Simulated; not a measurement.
Consider vertical spin-state energies of CH₇BClNSi, SMILES BC[SiH](N)Cl (the Python package of the program (0.2.0)).

`ch7bclnsi_spin.py`
```python
"""Gap between spin states of CH7BClNSi at one geometry."""

import dft as az

geometry_ang = [
    ("B", (-0.4591, 1.6746, 1.0014)),
    ("C", (-0.6855, 0.2091, 0.5246)),
    ("Si", (0.7164, -0.289, -0.5821)),
    ("N", (0.6697, -2.011, -0.9966)),
    ("Cl", (0.7447, 0.8485, -2.3395)),
    ("H", (0.4327, 2.0552, 1.6283)),
    ("H", (-1.2971, 2.527, 0.7097)),
    ("H", (-1.5918, 0.1195, -0.0462)),
    ("H", (-0.7055, -0.4285, 1.4607)),
    ("H", (2.0167, -0.0773, 0.1743)),
    ("H", (0.555, -2.5512, -0.0724)),
    ("H", (-0.3193, -2.1322, -1.428)),
]
system = az.Crystal.molecule()
for symbol, xyz in geometry_ang:
    system = system.atom(symbol, xyz)

calculation = (
    system.calculation()
    .basis(gaussian="def2-TZVP")
    .functional("hf")
)
found = {}
for unpaired in [0, 2]:
    data = calculation.spin("collinear", total=unpaired).run(threads=1).report
    s = unpaired / 2
    found[unpaired] = data["free_energy_ev"]
    print(f"2S+1 = {unpaired + 1}: E = {found[unpaired]:.5f} eV, <S^2> = {abs(data['mean_field']['state']['spin_squared']):.3f} (pure state {s * (s + 1):.2f})")
lowest = min(found, key=found.get)
for unpaired, e in found.items():
    print(f"multiplicity {unpaired + 1}: {96.485332 * (e - found[lowest]):.1f} kJ/mol above the lowest")
```

Which spin state is lowest at this geometry, and how far above lie the others?

In order: multiplicity 1 (+0.00 eV) and multiplicity 3 (+5.17 eV), all at the one geometry.

What the script printed:

```console
$ python ch7bclnsi_spin.py
2S+1 = 1: E = -23664.09192 eV, <S^2> = 0.000 (pure state 0.00)
2S+1 = 3: E = -23658.92546 eV, <S^2> = 2.013 (pure state 2.00)
multiplicity 1: 0.0 kJ/mol above the lowest
multiplicity 3: 498.5 kJ/mol above the lowest
```

Caveats:
- The settings weren't tested for convergence.
- The geometry is a force-field or estimated start, not a minimum of this method, and the basis set is short of its limit. All parts are taken at fixed geometry, without zero-point energy.
- Hartree-Fock leaves correlation out, so it favours high-spin states too much.
- Finished in 56 s on 1 thread of Arm Neoverse V2 (shared host), peak memory 0.97 GiB.

(Lines on the test bed's own set-up are left out of the output.)
